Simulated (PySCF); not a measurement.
# B3LYP/6-31G(d) (spherical functions, preoptimised minimum) run of BH3O3 (boric acid)

We compute an optimisation with harmonic vibrations of BH3O3 (boric acid). The job is set up through a Python script.

Program for the calculation: PySCF 2.14.0.

1 further run of the same task is left out (set aside as unsound or not needed).

### Step 1. The structure to begin with

BH3O3: 7 atoms, total charge 0, spin state singlet. SMILES: `OB(O)O`. The coordinates come from a PBE0-D4/def2-TZVP symmetrised relaxation. This is a higher conformer, about 20 kJ/mol above the lowest found by a separate search. The run starts from this shape.

Bond lengths: O1–B2 1.367 Å, B2–O3 1.360 Å, B2–O4 1.376 Å, O1–H5 0.957 Å, O3–H6 0.959 Å, O4–H7 0.957 Å. Angles: O1–B2–O3 116.5°, O1–B2–O4 125.2°, O3–B2–O4 118.3°, B2–O1–H5 115.3°, B2–O3–H6 111.6°, B2–O4–H7 115.8°.

### Step 2. An optimisation with harmonic vibrations at B3LYP/6-31G(d) (spherical functions, preoptimised minimum)

calc.py reads:

```python
from pyscf import gto, dft, symm
from pyscf.hessian import thermo
from pyscf.geomopt.geometric_solver import kernel as optimise

mol = gto.Mole()
mol.atom = '''
O     -1.105873     0.815317     0.097354
B     -0.008373     0.005917     0.004154
O      0.505027    -0.456583     1.175554
O      0.604527    -0.368583    -1.169946
H     -1.453573     1.131317    -0.736046
H      1.270627    -1.015483     1.029954
H      0.214327    -0.022983    -1.972846
'''
mol.charge = 0
mol.verbose = 3
mol.basis = '6-31g*'
mol.max_memory = 1860
mol.build()

myscf = dft.RKS(mol, xc='b3lyp')
myscf.grids.level = 4
myscf.conv_tol = 1e-10
converged, mol_eq = optimise(myscf, maxsteps=80)
print('converged:', converged)
print(mol_eq.tostring())

myscf.reset(mol_eq)
mol = mol_eq
myscf.kernel()
etot = myscf.e_tot
print('E = %.10f Eh' % etot)
hess = myscf.Hessian().kernel()
modes = thermo.harmonic_analysis(mol, hess)
thermo.dump_normal_mode(mol, modes)
symm.geom.TOLERANCE = 1e-3  # for the symmetry number
th = thermo.thermo(myscf, modes['freq_au'], 298.15, 101325)
thermo.dump_thermo(mol, th)
```

Started as:

```console
$ OMP_NUM_THREADS=1 python calc.py
```

What it wrote:

```text
maxiter                   80
----------------------------------------------------------
Custom engine selected.
Bonds will be generated from interatomic distances less than 1.20 times sum of covalent radii
21 internal coordinates being used (instead of 21 Cartesians)
Internal coordinate system (atoms numbered from 1):
Distance 1-2
Distance 1-5
Distance 2-3
Distance 2-4
Distance 3-6
Distance 4-7
Angle 2-1-5
Angle 1-2-4
Angle 3-2-4
Angle 2-3-6
Angle 2-4-7
Out-of-Plane 2-1-3-4
Dihedral 5-1-2-3
Dihedral 5-1-2-4
Dihedral 1-2-3-6
Dihedral 4-2-3-6
Dihedral 1-2-4-7
Dihedral 3-2-4-7
Translation-X 1-7
Translation-Y 1-7
Translation-Z 1-7
Rotation-A 1-7
Rotation-B 1-7
Rotation-C 1-7
> ===== Optimization Info: ====
> Job type: Energy minimization
> Maximum number of optimization cycles: 80
> Initial / maximum trust radius (Angstrom): 0.100 / 0.300
> Convergence Criteria:
> Will converge when all 5 criteria are reached:
>  |Delta-E| < 1.00e-06
>  RMS-Grad  < 3.00e-04
>  Max-Grad  < 4.50e-04
>  RMS-Disp  < 1.20e-03
>  Max-Disp  < 1.80e-03
> === End Optimization Info ===

Geometry optimization cycle 1
Cartesian coordinates (Angstrom)
 Atom        New coordinates             dX        dY        dZ
   O  -1.105873   0.815317   0.097354    0.000000  0.000000  0.000000
   B  -0.008373   0.005917   0.004154    0.000000  0.000000  0.000000
   O   0.505027  -0.456583   1.175554    0.000000  0.000000  0.000000
   O   0.604527  -0.368583  -1.169946    0.000000  0.000000  0.000000
   H  -1.453573   1.131317  -0.736046    0.000000  0.000000  0.000000
   H   1.270627  -1.015483   1.029954    0.000000  0.000000  0.000000
   H   0.214327  -0.022983  -1.972846    0.000000  0.000000  0.000000

WARN: Mole.unit (angstrom) is changed to Bohr

converged SCF energy = -252.462127838974
--------------- RKS_Scanner gradients ---------------
         x                y                z
0 O     0.0021059680    -0.0010160221    -0.0078984993
1 B    -0.0002185784     0.0000887138     0.0009841984
2 O     0.0044464985    -0.0028321380    -0.0067401244
3 O    -0.0065041377     0.0049646627    -0.0020014423
4 H     0.0022911603    -0.0021951343     0.0071422668
5 H    -0.0058623712     0.0042064077     0.0022086415
6 H     0.0037527310    -0.0032247233     0.0063023732
----------------------------------------------
cycle 1: E = -252.462127839  dE = -252.462  norm(grad) = 0.0198816
Step    0 : Gradient = 7.515e-03/8.557e-03 (rms/max) Energy = -252.4621278390
Hessian Eigenvalues: 2.30000e-02 2.30000e-02 2.30000e-02 ... 5.56856e-01 5.60673e-01 5.61856e-01

Geometry optimization cycle 2
Cartesian coordinates (Angstrom)
 Atom        New coordinates             dX        dY        dZ
   O  -1.111351   0.819221   0.098661   -0.005478  0.003904  0.001307
   B  -0.009189   0.006241   0.009076   -0.000816  0.000324  0.004922
   O   0.506204  -0.458194   1.184531    0.001177 -0.001611  0.008977
   O   0.607710  -0.370838  -1.168804    0.003183 -0.002255  0.001142
   H  -1.453795   1.132189  -0.746419   -0.000222  0.000872 -0.010373
   H   1.276329  -1.019541   1.025859    0.005702 -0.004058 -0.004095
   H   0.209946  -0.019550  -1.974535   -0.004381  0.003433 -0.001689
converged SCF energy = -252.462427507659
--------------- RKS_Scanner gradients ---------------
         x                y                z
0 O     0.0006448649    -0.0003780391    -0.0014607595
1 B     0.0000066374    -0.0000596164     0.0009469127
2 O     0.0007735450    -0.0004790475    -0.0013844295
3 O    -0.0012805896     0.0009252353     0.0002172351
4 H    -0.0002370872     0.0001242293     0.0007462397
5 H    -0.0004818060     0.0003066319     0.0007687695
6 H     0.0005858544    -0.0004482781     0.0001639576
----------------------------------------------
cycle 2: E = -252.462427508  dE = -0.000299669  norm(grad) = 0.00331621
Step    1 : Displace = 7.374e-03/1.025e-02 (rms/max) Trust = 1.000e-01 (=) Grad = 1.253e-03/1.657e-03 (rms/max) E (change) = -252.4624275077 (-2.997e-04) Quality = 1.129
Hessian Eigenvalues: 2.29999e-02 2.30000e-02 2.30000e-02 ... 5.54605e-01 5.61222e-01 5.67699e-01

Geometry optimization cycle 3
Cartesian coordinates (Angstrom)
 Atom        New coordinates             dX        dY        dZ
   O  -1.111853   0.819350   0.100848   -0.000503  0.000129  0.002187
   B  -0.009020   0.006065   0.008804    0.000170 -0.000177 -0.000273
   O   0.503870  -0.456730   1.186753   -0.002333  0.001464  0.002223
   O   0.609879  -0.372252  -1.169055    0.002169 -0.001414 -0.000252
   H  -1.450083   1.129601  -0.747973    0.003712 -0.002588 -0.001554
   H   1.274251  -1.017757   1.021637   -0.002078  0.001784 -0.004222
   H   0.207792  -0.017958  -1.972457   -0.002155  0.001592  0.002077
converged SCF energy = -252.462443022201
--------------- RKS_Scanner gradients ---------------
         x                y                z
0 O     0.0001841261    -0.0001678854     0.0005353073
1 B     0.0002286140    -0.0001584585    -0.0002595947
2 O    -0.0004769635     0.0003561604     0.0000505722
3 O     0.0001033252    -0.0000809438    -0.0000125451
4 H    -0.0000347210     0.0000315420    -0.0000808578
5 H     0.0000494778    -0.0000328375    -0.0000259009
6 H    -0.0000410046     0.0000427958    -0.0002092757
----------------------------------------------
cycle 3: E = -252.462443022  dE = -1.55145e-05  norm(grad) = 0.000963295
Step    2 : Displace = 3.456e-03/5.061e-03 (rms/max) Trust = 1.414e-01 (+) Grad = 3.641e-04/5.974e-04 (rms/max) E (change) = -252.4624430222 (-1.551e-05) Quality = 0.853
Hessian Eigenvalues: 2.29989e-02 2.30000e-02 2.30000e-02 ... 5.55727e-01 5.61707e-01 5.75968e-01

Geometry optimization cycle 4
Cartesian coordinates (Angstrom)
 Atom        New coordinates             dX        dY        dZ
   O  -1.113781   0.820859   0.098420   -0.001927  0.001509 -0.002427
   B  -0.010540   0.007002   0.011842   -0.001520  0.000938  0.003039
   O   0.505639  -0.458236   1.187772    0.001769 -0.001506  0.001019
   O   0.608988  -0.371654  -1.165614   -0.000891  0.000598  0.003442
   H  -1.447842   1.128313  -0.753150    0.002241 -0.001288 -0.005177
   H   1.275602  -1.018567   1.017540    0.001351 -0.000810 -0.004098
   H   0.205702  -0.016592  -1.968063   -0.002090  0.001366  0.004394
converged SCF energy = -252.462443376555
--------------- RKS_Scanner gradients ---------------
         x                y                z
0 O    -0.0001860388     0.0001474171    -0.0000824177
1 B    -0.0001222882     0.0000877243     0.0000718512
2 O     0.0001750732    -0.0001303735     0.0000302329
3 O     0.0001503526    -0.0001386741     0.0003007224
4 H    -0.0000247926     0.0000325348    -0.0002087100
5 H     0.0001773363    -0.0001252542    -0.0000672597
6 H    -0.0001579137     0.0001170944    -0.0000462823
----------------------------------------------
cycle 4: E = -252.462443377  dE = -3.54353e-07  norm(grad) = 0.000639893
Step    3 : Displace = 4.166e-03/5.673e-03 (rms/max) Trust = 2.000e-01 (+) Grad = 2.419e-04/3.637e-04 (rms/max) E (change) = -252.4624433766 (-3.544e-07) Quality = 0.075
Hessian Eigenvalues: 2.29977e-02 2.30000e-02 2.30000e-02 ... 5.60796e-01 5.63918e-01 6.81307e-01

Geometry optimization cycle 5
Cartesian coordinates (Angstrom)
 Atom        New coordinates             dX        dY        dZ
   O  -1.113001   0.820191   0.099337    0.000780 -0.000668  0.000916
   B  -0.009979   0.006687   0.010430    0.000561 -0.000315 -0.001413
   O   0.504606  -0.457469   1.187296   -0.001033  0.000767 -0.000476
   O   0.609266  -0.371700  -1.167228    0.000278 -0.000046 -0.001614
   H  -1.449172   1.129138  -0.750631   -0.001330  0.000825  0.002519
   H   1.274690  -1.018079   1.019890   -0.000912  0.000488  0.002351
   H   0.207010  -0.017356  -1.970293    0.001308 -0.000764 -0.002231
converged SCF energy = -252.462445578111
--------------- RKS_Scanner gradients ---------------
         x                y                z
0 O    -0.0000044968     0.0000064344    -0.0000003400
1 B     0.0000165077    -0.0000088178     0.0000037507
2 O     0.0000106800    -0.0000058347    -0.0000104730
3 O    -0.0000045738    -0.0000038877     0.0000099475
4 H    -0.0000027567     0.0000017482    -0.0000012079
5 H     0.0000023012    -0.0000002689     0.0000044448
6 H    -0.0000054347     0.0000010674    -0.0000081350
----------------------------------------------
cycle 5: E = -252.462445578  dE = -2.20156e-06  norm(grad) = 3.08696e-05
Step    4 : Displace = 2.120e-03/3.008e-03 (rms/max) Trust = 2.083e-03 (-) Grad = 1.167e-05/1.909e-05 (rms/max) E (change) = -252.4624455781 (-2.202e-06) Quality = 1.019
Hessian Eigenvalues: 2.29972e-02 2.29999e-02 2.30000e-02 ... 5.60739e-01 5.63873e-01 6.71354e-01

Geometry optimization cycle 6
Cartesian coordinates (Angstrom)
 Atom        New coordinates             dX        dY        dZ
   O  -1.113192   0.820268   0.099223   -0.000191  0.000077 -0.000114
   B  -0.010156   0.006789   0.010451   -0.000177  0.000101  0.000022
   O   0.504285  -0.457330   1.187397   -0.000321  0.000139  0.000101
   O   0.609282  -0.371594  -1.167115    0.000017  0.000106  0.000112
   H  -1.449219   1.129222  -0.750796   -0.000048  0.000084 -0.000165
   H   1.274395  -1.017924   1.020029   -0.000295  0.000155  0.000139
   H   0.207110  -0.017302  -1.970238    0.000100  0.000054  0.000056
converged SCF energy = -252.462445579898
--------------- RKS_Scanner gradients ---------------
         x                y                z
0 O     0.0000007495     0.0000035466     0.0000038717
1 B     0.0000073138    -0.0000066290    -0.0000003025
2 O     0.0000039037     0.0000003194    -0.0000035611
3 O    -0.0000015212    -0.0000036284    -0.0000002190
4 H     0.0000011581    -0.0000009904     0.0000012556
5 H     0.0000037867    -0.0000009274    -0.0000014980
6 H    -0.0000031332    -0.0000012706    -0.0000015270
----------------------------------------------
cycle 6: E = -252.46244558  dE = -1.78733e-09  norm(grad) = 1.42938e-05
Step    5 : Displace = 3.434e-05/6.430e-05 (rms/max) Trust = 2.946e-03 (+) Grad = 5.403e-06/9.876e-06 (rms/max) E (change) = -252.4624455799 (-1.787e-09) Quality = 0.249
Hessian Eigenvalues: 2.29972e-02 2.29999e-02 2.30000e-02 ... 5.60739e-01 5.63873e-01 6.71354e-01
Converged! =D

converged: True
O          -1.11319214        0.82026772        0.09922253
B          -0.01015628        0.00678874        0.01045125
O           0.50428492       -0.45733022        1.18739709
O           0.60928248       -0.37159449       -1.16711532
H          -1.44921916        1.12922168       -0.75079565
H           1.27439502       -1.01792405        1.02002918
H           0.20711027       -0.01730234       -1.97023787
converged SCF energy = -252.4624455799
E = -252.4624455799 Eh
Mode                                 0                   1                   2
Irrep
Freq [cm^-1]                      268.0355            441.1987            455.5211
Reduced mass [au]                   1.0832              3.9881              3.9727
Force const [Dyne/A]                0.0459              0.4574              0.4857
Char temp [K]                     385.6434            634.7867            655.3935
Normal mode                   x     y     z       x     y     z       x     y     z
       0   O                 0.03  0.04  0.00    0.08 -0.06  0.02    0.01  0.00 -0.13
       1   B                -0.00 -0.00 -0.00    0.07 -0.05 -0.03    0.01 -0.02  0.09
       2   O                -0.01 -0.02 -0.00   -0.08  0.05  0.09    0.07 -0.06  0.06
       3   O                -0.02 -0.03 -0.00   -0.04  0.04 -0.12   -0.09  0.07  0.02
       4   H                -0.39 -0.53 -0.04    0.04 -0.03  0.05    0.19 -0.13 -0.25
       5   H                 0.16  0.22  0.02   -0.05  0.01  0.37    0.06 -0.05 -0.02
       6   H                 0.38  0.51  0.04   -0.18  0.14 -0.00   -0.20  0.14  0.11
Mode                                 3                   4                   5
Irrep
Freq [cm^-1]                      479.7311            530.0616            668.2448
Reduced mass [au]                   1.1712              1.0818              9.5436
Force const [Dyne/A]                0.1588              0.1791              2.5109
Char temp [K]                     690.2262            762.6407            961.4555
Normal mode                   x     y     z       x     y     z       x     y     z
       0   O                -0.04 -0.05 -0.00   -0.01 -0.01 -0.00   -0.03 -0.05 -0.00
       1   B                -0.00 -0.01 -0.00    0.03  0.05  0.00    0.16  0.22  0.02
       2   O                 0.03  0.04  0.00    0.03  0.04  0.00   -0.04 -0.06 -0.00
       3   O                -0.04 -0.05 -0.00    0.00  0.00  0.00   -0.04 -0.05 -0.00
       4   H                 0.35  0.48  0.03   -0.19 -0.26 -0.02    0.01  0.01  0.00
       5   H                -0.06 -0.08 -0.01   -0.53 -0.72 -0.05    0.08  0.11  0.01
       6   H                 0.41  0.56  0.04    0.06  0.08  0.01   -0.03 -0.04 -0.00
Mode                                 6                   7                   8
Irrep
Freq [cm^-1]                      877.9300            945.1018           1041.7247
Reduced mass [au]                   8.3078              1.1063              1.4135
Force const [Dyne/A]                3.7727              0.5822              0.9037
Char temp [K]                    1263.1458           1359.7910           1498.8099
Normal mode                   x     y     z       x     y     z       x     y     z
       0   O                 0.12 -0.09 -0.00    0.00  0.00 -0.05   -0.05  0.04  0.02
       1   B                 0.00  0.00 -0.01    0.02 -0.01 -0.01    0.03 -0.02 -0.01
       2   O                -0.06  0.05 -0.11    0.01 -0.01  0.01    0.02 -0.01 -0.10
       3   O                -0.06  0.03  0.12    0.04 -0.03  0.02    0.01 -0.01  0.04
       4   H                 0.08 -0.06  0.03   -0.50  0.35  0.29    0.14 -0.10 -0.12
       5   H                -0.07  0.06 -0.15    0.00  0.01 -0.09    0.09 -0.11  0.73
       6   H                -0.06  0.03  0.13   -0.44  0.30  0.39   -0.18  0.12  0.19
Mode                                 9                  10                  11
Irrep
Freq [cm^-1]                     1058.3224           1441.2786           1504.7744
Reduced mass [au]                   1.3546              6.7035              5.4764
Force const [Dyne/A]                0.8939              8.2044              7.3062
Char temp [K]                    1522.6903           2073.6790           2165.0353
Normal mode                   x     y     z       x     y     z       x     y     z
       0   O                 0.03 -0.02 -0.05   -0.05  0.04  0.03    0.05 -0.03  0.02
       1   B                -0.00  0.01 -0.06    0.13 -0.08 -0.20   -0.16  0.13 -0.16
       2   O                 0.04 -0.03  0.02   -0.00 -0.00  0.05    0.04 -0.03  0.06
       3   O                -0.07  0.05  0.05   -0.04  0.02  0.07    0.02 -0.02  0.01
       4   H                -0.39  0.28  0.24    0.08 -0.06 -0.08    0.15 -0.11 -0.06
       5   H                 0.07 -0.08  0.40   -0.01  0.03 -0.22    0.05 -0.04  0.13
       6   H                 0.36 -0.25 -0.27   -0.02  0.01  0.07   -0.14  0.10  0.13
Mode                                12                  13                  14
Irrep
Freq [cm^-1]                     3800.9207           3807.7909           3823.4266
Reduced mass [au]                   1.0660              1.0668              1.0664
Force const [Dyne/A]                9.0737              9.1134              9.1850
Char temp [K]                    5468.6786           5478.5633           5501.0595
Normal mode                   x     y     z       x     y     z       x     y     z
       0   O                 0.00 -0.00  0.00   -0.01  0.01 -0.01    0.02 -0.02  0.05
       1   B                 0.00 -0.00 -0.00    0.00 -0.00 -0.00   -0.00  0.00  0.00
       2   O                 0.05 -0.03 -0.01    0.01 -0.01 -0.00   -0.00  0.00 -0.00
       3   O                -0.00  0.00 -0.01    0.02 -0.02  0.05    0.01 -0.01  0.01
       4   H                -0.02  0.02 -0.06    0.09 -0.09  0.23   -0.34  0.31 -0.81
       5   H                -0.76  0.55  0.14   -0.15  0.11  0.03    0.01 -0.01 -0.00
       6   H                 0.07 -0.06  0.14   -0.37  0.33 -0.77   -0.11  0.10 -0.23
temperature 298.1500 [K]
pressure 101325.00 [Pa]
Rotational constants [GHz] 10.07017 9.69376 4.93919
Symmetry number 1
Zero-point energy (ZPE) 0.04817 [Eh]   126469.581 [J/mol]
                           tot       elec      trans        rot        vib
Entropy [J/mol/K]       282.851      0.000    160.184    100.478     22.189
Cv [J/mol/K]             65.192      0.000     12.472     12.472     40.248
Cp [J/mol/K]             73.506      0.000     20.786     12.472     40.248
Internal energy [J/mol]                      3718.434   3718.434 131029.011
Internal energy [Eh]   -252.40971  -252.46245
Enthalpy [J/mol]                             6197.391   3718.434 131029.011
Enthalpy [Eh]          -252.40876
Gibbs free energy [J/mol]                  -41561.505 -26239.000 124413.231
Gibbs free energy [Eh] -252.44088
```

It took 3.5 min on 1 thread of Arm Neoverse N1, shared host; peak memory 0.88 GiB.

### Step 3. Summary of results

Level: B3LYP/6-31G* (spherical functions, preoptimised minimum).

```
                                                 quantity             value
                                             total energy     -252.46245 Eh
                                            dipole moment            3.16 D
                                              HOMO energy          -8.32 eV
                                              LUMO energy           1.00 eV
                                            HOMO–LUMO gap           9.31 eV
                               lowest harmonic wavenumber          268 cm⁻¹
                              highest harmonic wavenumber         3823 cm⁻¹
                                        zero-point energy      126.5 kJ/mol
ideal-gas entropy at 298.15 K (symmetry number 1 as used)  67.6 cal/(mol K)
```

At the final geometry: Bond lengths: O1–B2 1.373 Å, B2–O3 1.366 Å, B2–O4 1.383 Å, O1–H5 0.965 Å, O3–H6 0.967 Å, O4–H7 0.966 Å. Angles: O1–B2–O3 116.6°, O1–B2–O4 125.2°, O3–B2–O4 118.2°, B2–O1–H5 114.4°, B2–O3–H6 110.4°, B2–O4–H7 114.9°. All 15 modes are real, so the shape is a minimum at this level. Mulliken charges run from -0.60 on O4 to +0.55 on B2; they depend strongly on the basis.
